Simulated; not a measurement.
# FePtS3: one candidate of a structure search, part 2 of 2

Aim: relax a trial structure of FePtS3 and see where it ends.

DFT PBE, scalar-relativistic, plane waves, PAW.

### Step 4. Full relaxation

The end of the coarse run is made exact in the group found at a tolerance of 0.06 Å and reduced to its primitive cell.

The input, input.yaml:

```yaml
crystal:
  lattice:
    - [4.4052709912, 0.0, 0.0]
    - [0.0, 4.4052709912, 0.0]
    - [0.0, 0.0, 4.4052709912]
  atoms:
    - { symbol: Fe, position: [0.5, 0.5, 0.5], spin: 2.03 }
    - { symbol: Pt, position: [0.0, 0.0, 0.0] }
    - { symbol: S, position: [0.5, 0.5, 0.0], spin: 0.16 }
    - { symbol: S, position: [0.0, 0.5, 0.5], spin: 0.16 }
    - { symbol: S, position: [0.5, 0.0, 0.5], spin: 0.16 }
basis:
  ecutwfc: 420
kpoints:
  mp_grid: { grid: [8, 8, 8] }
hamiltonian:
  xc: pbe
scf:
  occupations: { method: gaussian, width: 0.1 }
output:
  forces: true
  stress: true
  eigenvalues: true
  populations: true
magnetization:
  spin_polarized: true
relax:
  adjacent_minimum: "off"
  f_tol: 0.01
  max_steps: 80
  cell: { stress_tol: 0.05 }
```

The run is started by

```console
$ dft run input.yaml --threads 1 --pin off --max-ram 2048MiB --backend cpu --events-out ev --progress --plain --runs-dir out
```

The program printed, shortened:

```text
Warning: RAYON_NUM_THREADS=1 ignored (pool sized by the plan → 1); use --threads N
[...]
Pseudopotentials: kind: paw
Pseudopotential: Fe, paw, valence charge 16, recommended cutoff 420 eV (normal), Fe.paw
Pseudopotential: Pt, paw, valence charge 18, recommended cutoff 420 eV (normal), Pt.paw
Pseudopotential: S, paw, valence charge 6, recommended cutoff 420 eV (normal), S.paw
Functional definition: PBE
[...]
Crystal: 5 atoms, lattice volume = 85.491 Å³
Basis set: ecut = 420 eV, 1743 PW (Γ), exchange–correlation on 60×60×60 points (8 copies of the dense FFT grid, shifted against one another)
Bands: 33, of which v1, the nominal top of the filled ones, is band 26 counted from 1 (25 counted from 0)
Symmetry: 48 space group operations
Space group: Pm-3m (ITA 221), of the structure as read, at distance tolerance 4.4e-5 Å
[...]
--- Relaxed structure (3 steps of the walk, 3 accepted, 1 SCFs on fresh bases) ---
  F+E_penalty+E_count = -19706.19104711 eV   max|allowed force component| = 2.498e-29 eV/Å   (the final SCF, on the basis selected at the relaxed cell)
  cell:  # Å, volume = 84.8911 Å³
    - [4.39495116368103, 4.98172546721234e-34, 6.419766481290785e-35]
    - [4.821231305180071e-34, 4.39495116368103, 0.0]
    - [6.419766481290785e-35, 0.0, 4.39495116368103]
  atoms:
    - { symbol: Fe, position: [0.5, 0.5, 0.5] }
    - { symbol: Pt, position: [-6.557814314460554e-36, 7.2437662462725686e-37, 6.318727334524854e-37] }
    - { symbol: S, position: [0.5, 0.5, -2.2200933878167687e-37] }
    - { symbol: S, position: [2.5502611223261362e-36, 0.5, 0.5] }
    - { symbol: S, position: [0.5, -8.268424732485574e-37, 0.5] }
--- Löwdin populations: 5 sites ---
  site symbol       q [e]    m [muB]
     0     Fe     15.4879     1.7489
     1     Pt     17.7446     0.0948
     2      S      6.1464     0.2677
     3      S      6.1464     0.2677
     4      S      6.1464     0.2677
  spilling = 0.006313 (of n_electrons = 52.000000)
```

It took 54 s on 1 thread of Intel Xeon Platinum 8259CL at 2.50GHz (Skylake/Cascade Lake), shared host; peak memory 0.54 GiB.

Step by step:

```
step  E - E(step 1) (eV/cell)  largest force component (eV/Å)  pressure (GPa)  volume (Å³)
   1                   0.0000                          0.0000           -0.58        85.49
   2                  -0.0010                          0.0000           -0.23        85.13
   3                  -0.0012                          0.0000            0.00        84.89
   4                  -0.0011                          0.0000            0.00        84.89
```

Step 1 is the start. Step 4 repeats the geometry before it on a plane-wave basis chosen anew for that cell, so its energy need not be comparable with the rows above.

|  | before | after | change |
| --- | --- | --- | --- |
| a (Å) | 4.405 | 4.395 | -0.2 % |
| b (Å) | 4.405 | 4.395 | -0.2 % |
| c (Å) | 4.405 | 4.395 | -0.2 % |
| volume (Å³/atom) | 17.10 | 16.98 | -0.7 % |
| shortest distance (Å) | 2.203 | 2.197 | -0.2 % |
| space group (0.01 Å) | Pm-3m | Pm-3m | same |

Forces and stress were held to the start's 48 operations: a distortion of lower symmetry was not tested.

By site:

```
atom  moment in the atom's sphere (μB)  Löwdin electrons
 Fe1                              1.74             15.49
 Pt2                              0.14             17.74
  S3                              0.14              6.15
  S4                              0.14              6.15
  S5                              0.14              6.15
```

The Löwdin counts miss 0.33 of the 52 electrons, which the atomic orbitals do not span, so they are no charges.

### Step 5. Variant: ecutwfc 40.4 Ry, xc_grid 4

input.yaml: that of step 4 with these lines changed.

```diff
@@ -12,3 +12,4 @@
 basis:
-  ecutwfc: 420
+  ecutwfc: "40.4 Ry"
+  xc_grid: 4
 kpoints:
@@ -21,5 +22,4 @@
   forces: true
+  eigenvalues: true
   stress: true
-  eigenvalues: true
-  populations: true
 magnetization:
```

The run is started by

```console
$ dft run input.yaml --threads 1 --pin off --max-ram 2048MiB --backend cpu --events-out ev --progress --plain --runs-dir out
```

The program printed:

```text
Warning: RAYON_NUM_THREADS=1 ignored (pool sized by the plan → 1); use --threads N
Engine: dft, x86_64-unknown-linux-gnu
Pseudopotentials: kind: paw
Pseudopotential: Fe, paw, valence charge 16, recommended cutoff 420 eV (normal), Fe.paw
Pseudopotential: Pt, paw, valence charge 18, recommended cutoff 420 eV (normal), Pt.paw
Pseudopotential: S, paw, valence charge 6, recommended cutoff 420 eV (normal), S.paw
Functional definition: PBE
  parameter kappa = 0.804
  parameter beta = 0.06672455060314922
  exchange = pbe_x(kappa = kappa, mu = beta*pi^2/3)
  correlation = pbe_c(beta = beta)
Crystal: 5 atoms, lattice volume = 85.491 Å³
Basis set: ecut = 549.6700021689576 eV, 2517 PW (Γ), exchange–correlation on 144×144×144 points (64 copies of the dense FFT grid, shifted against one another)
Bands: 33, of which v1, the nominal top of the filled ones, is band 26 counted from 1 (25 counted from 0)
Symmetry: 48 space group operations
Space group: Pm-3m (ITA 221), of the structure as read, at distance tolerance 4.4e-5 Å
Magnetic group: BNS 221.92 (UNI 1594), of the structure as read, at distance tolerance 4.4e-5 Å
k-points: 35 of 512
Non-local potential: Fe, projectors of the file, l = 0: 3, l = 1: 2, l = 2: 3, l = 3: 1
Non-local potential: Pt, projectors of the file, l = 0: 3, l = 1: 2, l = 2: 2, l = 3: 1
Non-local potential: S, projectors of the file, l = 0: 2, l = 1: 2, l = 2: 2
PAW form: soft (Blöchl's): semilocal exchange-correlation on the pseudo side does not see the compensation charge
PAW one-centre angular grid: Fe, 590 points (default); XC on 64 Gauss nodes
PAW one-centre angular grid: Pt, 590 points (default); XC on 64 Gauss nodes
PAW one-centre angular grid: S, 110 points (default); XC on 64 Gauss nodes
Initial density: superposition of atomic densities (chi_scale 0.1, normalization cell, long waves kept (reshape's long-wave potential 0.01 eV rms))
Starting moments: Σ|m| = 2.51 μB on 4 of 5 sites
Initial wavefunctions: pseudopotential atomic-orbital guess
Functional: x = pbe(κ = 0.804, μ = 0.2195149727645171), c = pbe(β = 0.06672455060314922)
SCF iter   1: F=—  HF=-19703.789396 eV  |F-HF|=—  |Δ(HF+E_count)|=         —  Δρ=7.51e-2 (↑7.51e-2 ↓7.28e-2)  dr2=4.02e1  dr2_m=3.04e-2  M=2.124 μB ∫|m|=2.286 μB  β_m=0.30  ethr=3.10e-3  ⟨swp⟩=6.0  Hψ=9638  notcnv=0
Mixer restart at iter 1: flushing history
preconditioner: auto → Kerker (q_TF=auto, 2.511 Å⁻¹)  [metal: Δε(μ)=0.002 eV  Ē_g=7.271 eV  σ=0.100 eV  W_gap=0.01  n_scr=26 (ndim 8)  ℏωp=24.1 eV  f_vac=0.000  D(μ)=6.96/eV (n_scr^D=80)]
spin=Collinear: Kerker preconditioning applied to the charge; magnetization (m = ρ↑ − ρ↓) channel mixes plain (no charge-response kernel on spin).
SCF iter   2: F=—  HF=-19706.166679 eV  |F-HF|=—  |Δ(HF+E_count)|=    2.38e0  Δρ=2.20e-2 (↑1.68e-2 ↓2.20e-2)  dr2=1.97e0  dr2_m=2.24e-2  M=2.349 μB ∫|m|=2.465 μB  β_m=0.31  ethr=3.10e-3  ⟨swp⟩=3.1  Hψ=5307  notcnv=0  defer=68
SCF iter   3: F=—  HF=-19706.185871 eV  |F-HF|=—  |Δ(HF+E_count)|=   1.92e-2  Δρ=1.51e-2 (↑1.20e-2 ↓1.51e-2)  dr2=1.44e0  dr2_m=1.19e-2  M=2.355 μB ∫|m|=2.475 μB  β_m=0.47  ethr=3.10e-3  ⟨swp⟩=2.2  Hψ=3193  notcnv=0  defer=57
SCF iter   4: F=—  HF=-19706.253529 eV  |F-HF|=—  |Δ(HF+E_count)|=   6.77e-2  Δρ=8.19e-3 (↑8.19e-3 ↓6.86e-3)  dr2=2.41e-1  dr2_m=4.73e-3  M=2.396 μB ∫|m|=2.529 μB  β_m=0.51  ethr=2.78e-3  ⟨swp⟩=2.6  Hψ=3822  notcnv=0  defer=59
SCF iter   5: F=—  HF=-19706.074055 eV  |F-HF|=—  |Δ(HF+E_count)|=         —  Δρ=9.22e-3 (↑9.22e-3 ↓3.85e-3)  dr2=1.09e-1  dr2_m=9.72e-3  M=2.535 μB ∫|m|=2.639 μB  β_m=0.51  ethr=4.63e-4  ⟨swp⟩=2.4  Hψ=4344  notcnv=0  defer=54
Mixer restart at iter 5: flushing history
SCF iter   6: F=—  HF=-19706.174317 eV  |F-HF|=—  |Δ(HF+E_count)|=   1.00e-1  Δρ=2.36e-3 (↑2.36e-3 ↓2.20e-3)  dr2=7.94e-3  dr2_m=1.16e-3  M=2.578 μB ∫|m|=2.678 μB  β_m=0.56  ethr=2.09e-4  ⟨swp⟩=2.1  Hψ=3750  notcnv=0  defer=56
SCF iter   7: F=—  HF=-19706.185628 eV  |F-HF|=—  |Δ(HF+E_count)|=   1.13e-2  Δρ=4.13e-3 (↑2.26e-3 ↓4.13e-3)  dr2=3.66e-2  dr2_m=2.14e-3  M=2.637 μB ∫|m|=2.730 μB  β_m=0.56  ethr=1.53e-5  ⟨swp⟩=2.1  Hψ=4178  notcnv=0  defer=57
SCF iter   8: F=—  HF=-19706.196005 eV  |F-HF|=—  |Δ(HF+E_count)|=   1.04e-2  Δρ=2.43e-3 (↑2.43e-3 ↓1.72e-3)  dr2=1.78e-3  dr2_m=2.84e-3  M=2.676 μB ∫|m|=2.767 μB  β_m=0.78  ethr=1.53e-5  ⟨swp⟩=2.0  Hψ=4427  notcnv=0  defer=57
SCF iter   9: F=—  HF=-19706.195596 eV  |F-HF|=—  |Δ(HF+E_count)|=   4.09e-4  Δρ=3.90e-4 (↑3.90e-4 ↓2.70e-4)  dr2=1.56e-4  dr2_m=3.37e-5  M=2.684 μB ∫|m|=2.775 μB  β_m=0.89  ethr=3.42e-6  ⟨swp⟩=2.0  Hψ=4637  notcnv=0  defer=57
SCF iter  10: F=—  HF=-19706.195631 eV  |F-HF|=—  |Δ(HF+E_count)|=   3.52e-5  Δρ=2.37e-4 (↑2.37e-4 ↓8.59e-5)  dr2=6.64e-5  dr2_m=7.59e-6  M=2.691 μB ∫|m|=2.781 μB  β_m=0.79  ethr=3.00e-7  ⟨swp⟩=2.5  Hψ=3628  notcnv=0  defer=57
SCF iter  11: F=—  HF=-19706.195704 eV  |F-HF|=—  |Δ(HF+E_count)|=   7.32e-5  Δρ=6.99e-5 (↑3.76e-5 ↓6.99e-5)  dr2=5.41e-6  dr2_m=9.41e-7  M=2.693 μB ∫|m|=2.782 μB  β_m=0.88  ethr=1.28e-7  ⟨swp⟩=2.0  Hψ=3997  notcnv=0  defer=57
SCF iter  12: F=—  HF=-19706.195707 eV  |F-HF|=—  |Δ(HF+E_count)|=   3.05e-6  Δρ=3.28e-5 (↑1.36e-5 ↓3.28e-5)  dr2=2.20e-6  dr2_m=2.70e-7  M=2.694 μB ∫|m|=2.784 μB  β_m=0.94  ethr=1.04e-8  ⟨swp⟩=2.0  Hψ=3334  notcnv=0  defer=57
SCF iter  13: F=—  HF=-19706.195708 eV  |F-HF|=—  |Δ(HF+E_count)|=   3.86e-7  Δρ=3.06e-5 (↑7.43e-6 ↓3.06e-5)  dr2=1.79e-6  dr2_m=1.14e-7  M=2.695 μB ∫|m|=2.784 μB  β_m=0.89  ethr=4.23e-9  ⟨swp⟩=1.1  Hψ=2393  notcnv=0  defer=57
SCF iter  14: F=—  HF=-19706.195708 eV  |F-HF|=—  |Δ(HF+E_count)|=   1.72e-8  Δρ=7.53e-6 (↑2.98e-6 ↓7.53e-6)  dr2=1.22e-7  dr2_m=4.38e-9  M=2.695 μB ∫|m|=2.784 μB  β_m=0.74  ethr=3.44e-9  ⟨swp⟩=1.6  Hψ=2512  notcnv=0  defer=57
SCF iter  15: F=—  HF=-19706.195708 eV  |F-HF|=—  |Δ(HF+E_count)|=   4.73e-9  Δρ=2.71e-6 (↑1.49e-6 ↓2.71e-6)  dr2=1.87e-9  dr2_m=3.33e-9  M=2.695 μB ∫|m|=2.784 μB  β_m=0.87  ethr=2.34e-10  ⟨swp⟩=1.9  Hψ=2928  notcnv=0  defer=57
SCF iter  16: F=-19706.195708 eV  HF=-19706.195708 eV  |F-HF|=7.11e-9  |Δ(HF+E_count)|=  2.26e-10  Δρ=2.24e-6 (↑6.06e-7 ↓2.24e-6)  dr2=8.03e-9  dr2_m=6.26e-10  M=2.695 μB ∫|m|=2.784 μB  ethr=3.60e-12  ⟨swp⟩=4.3  Hψ=7670  notcnv=0
SCF 1 converged in 16 iterations: F = -19706.195708 eV  dr2 = 8.03e-9
relax step   1: F+E_penalty+E_count = -19706.19570780 eV  Δ(F+E_penalty+E_count) = +0.000e0 eV  max|allowed force component| = 9.735e-29 eV/Å  Δτ_max = 0.0000 Å  P = -0.573 GPa  Ω = 85.491 Å³  (16 SCF iters, dr2 threshold 1.00e-7 eV, accepted)
[... 17 lines left out ...]
relax step   2: F+E_penalty+E_count = -19706.19662632 eV  Δ(F+E_penalty+E_count) = -9.185e-4 eV  max|allowed force component| = 3.808e-29 eV/Å  Δτ_max = 0.0000 Å  P = -0.232 GPa  Ω = 85.136 Å³  energy of the carried Pulay correction = +2.517e-5 eV  (9 SCF iters, dr2 threshold 5.00e-7 eV, accepted)
[... 14 lines left out ...]
relax step   3: F+E_penalty+E_count = -19706.19681481 eV  Δ(F+E_penalty+E_count) = -1.885e-4 eV  max|allowed force component| = 1.141e-29 eV/Å  Δτ_max = 0.0000 Å  P = +0.003 GPa  Ω = 84.896 Å³  energy of the carried Pulay correction = +4.220e-5 eV  (9 SCF iters, dr2 threshold 1.34e-7 eV, accepted)
[... 14 lines left out ...]
relax step   4: F+E_penalty+E_count = -19706.19677308 eV  Δ(F+E_penalty+E_count) = +4.173e-5 eV  max|allowed force component| = 1.707e-29 eV/Å  Δτ_max = 0.0000 Å  P = +0.002 GPa  Ω = 84.896 Å³  stress off target by 2.26e-3 GPa  SCF on the basis re-selected at this cell (its energy is not comparable with the rows above)  (9 SCF iters)
basis re-selected at this cell: Δ(F+E_penalty+E_count) = +4.173e-5 eV, ΔP = -0.000 GPa vs the last step (what re-selecting the basis moved, of the pressure what is left beyond the Pulay correction that the steps carried, after the strain that the cell walked since its last selection, with what the two solves' SCF thresholds leave and, on support functions, any second-order correction that the steps lacked; it is no measure of the basis error at this ecutwfc). This SCF's stress stands 2.26e-3 GPa from its target on what of the cell is left free (relax.cell.stress_tol is 5.00e-2 GPa) and its largest allowed force component is 1.71e-29 eV/Å (relax.f_tol is 1.00e-2 eV/Å): within both
SCF converged after 9 iterations
Magnetization: 2.6533 μB (27.3267 up, 24.6733 down)
Absolute magnetization: 2.7408 μB (∫|ρ↑−ρ↓|, with the PAW one-centre terms)
Spin contamination: 0.1650 ħ² per cell (⟨S²⟩ above its minimum at these occupations)
Per-site moments (μB) at R_I (Å): [(1.7456531554617634, 0.9064773356812069), (0.13957751100260743, 1.2819525421041915), (0.14322438111580282, 0.9064773356812069), (0.14322438111580307, 0.9064773356812069), (0.14322438111580263, 0.9064773356812069)]
Free energy (F): -19706.196773 eV
Harris-Foulkes:  -19706.196773 eV  (|F-HF|=4.00e-11)
Internal energy: -19706.165039 eV  (E = F + TS)
E sigma→0 (E₀):  -19706.180906 eV
Entropy (-TS):   -0.031734 eV (-6.347 meV/atom)
Fermi energy:    10.977135 eV
--- Per-component energies (eV) ---
  E_band       = -594.460489
  E_kinetic    = 1305.878463
  E_local      = -5630.523828  (includes V_loc(G=0)·N_el)
  E_nonlocal   = 508.202950
  E_hartree    = 2267.405653
  E_xc         = -666.310225
  E_vxc        = -710.795418  (∫ρ·V_xc dr)
  E_paw        = -12621.308256  (= ΣΔE_a)
  E_vpaw       = -602.034524  (= ΣTr[D̂ρ^β])
  E_aug_tail   = 0.000199  (compensation charges beyond the density's cutoff)
  E_ewald      = -4869.509995
  E_smearing   = -0.031734  (= −TS)
  E_closure    = 0.000000  (closes the sum)
  Σ components = -19706.196773   (vs F -19706.196773, Δ=0.00e0)
--- Forces (eV/Å), atoms counted from 1 ---
  atom   1  Fe    -0.00000000    -0.00000000     0.00000000
  atom   2  Pt     0.00000000    -0.00000000    -0.00000000
  atom   3  S      0.00000000     0.00000000     0.00000000
  atom   4  S     -0.00000000     0.00000000     0.00000000
  atom   5  S      0.00000000     0.00000000     0.00000000
  max |Σ_I F_I| component: 1.99e-29 eV/Å
--- Stress (GPa, compression-positive) ---
        0.002259       0.000000      -0.000000
        0.000000       0.002259       0.000000
       -0.000000       0.000000       0.002259
  P = ⅓ Tr σ = 0.0023 GPa (0.023 kbar)
--- Band table (eV; the first three rows and the last of 70) ---
  k-point 0 ↑: bands = ["-86.3495", "-77.4893", "-43.5720", "-43.5720", "-43.5720", "-40.6020", "-40.6020", "-40.6020", "-4.2593", "-1.5247", "-1.5247", "5.4137", "5.4137", "5.4137", "7.9898", "7.9898", "7.9898", "8.6898", "8.6898", "9.2959", "9.2959", "9.2959", "9.3135", "9.3135", "9.3135", "9.6465", "9.6465", "10.1224", "10.2896", "10.2896", "10.2896", "16.4398", "18.5846"]
[... 3 lines left out ...]
--- Relaxed structure (3 steps of the walk, 3 accepted, 1 SCFs on fresh bases) ---
  F+E_penalty+E_count = -19706.19677308 eV   max|allowed force component| = 1.707e-29 eV/Å   (the final SCF, on the basis selected at the relaxed cell)
  cell:  # Å, volume = 84.8963 Å³
    - [4.395041627545246, -1.179632090937182e-33, 8.024708101613481e-36]
    - [-6.66050772433919e-34, 4.395041627545246, 0.0]
    - [8.024708101613481e-36, 0.0, 4.395041627545246]
  atoms:
    - { symbol: Fe, position: [0.5, 0.5, 0.5] }
    - { symbol: Pt, position: [-5.282683753267677e-36, 7.699170019170563e-37, 6.318727334359178e-37] }
    - { symbol: S, position: [0.5, 0.5, -2.220093387717372e-37] }
    - { symbol: S, position: [2.0037765962643662e-36, 0.5, 0.5] }
    - { symbol: S, position: [0.5, -7.81302096071435e-37, 0.5] }
```

Run time: 86 s. Hardware: 1 thread of Intel Xeon Platinum 8259CL at 2.50GHz (Skylake/Cascade Lake), shared host; peak memory 0.74 GiB.

```
    run     ending  energy change  pressure (GPa)  gap (eV)  abs. moment (μB)  force (eV/Å)  cycles  time
 step 4  converged              0             0.0      0.00              2.74          0.00       -  54 s
variant  converged  -1.1 meV/atom             0.0      0.00              2.74          0.00       -  86 s
```

Changing the cutoff and numerical grids moves the energy by -1.1 meV/atom. Cost: 86 s against 54 s.

### Step 6. Summary of results

What follows sums up all 2 parts. Changes of volume or cell count from the first structure of part 1.

| quantity | value |
| --- | --- |
| symmetry at the end (tolerance 0.05 Å) | space group Pm-3m (No. 221) |
| conventional cell | a = 4.395 Å, b = 4.395 Å, c = 4.395 Å, α = 90.00°, β = 90.00°, γ = 90.00° |
| volume | 16.98 Å³/atom |
| energy over the elements | +0.70 eV/atom |
| gap on the mesh | none (metal) |
| total moment | 2.65 μB/cell |

In words: The space group Pm-3m (No. 221) is kept, and the volume per atom shrinks by 17.2 % from the first guess. With a positive formation energy it can't be a ground state. No finished test with a distortion of lower symmetry is shown, so the end may be a saddle point. Spin-orbit coupling is left out for Pt. With one magnetic atom in the cell only ferromagnetic order fits, and no U was applied, so an antiferromagnetic state was not tested. Without a U such compounds often come out metallic though many are antiferromagnetic insulators. Other magnetic orders were not searched.
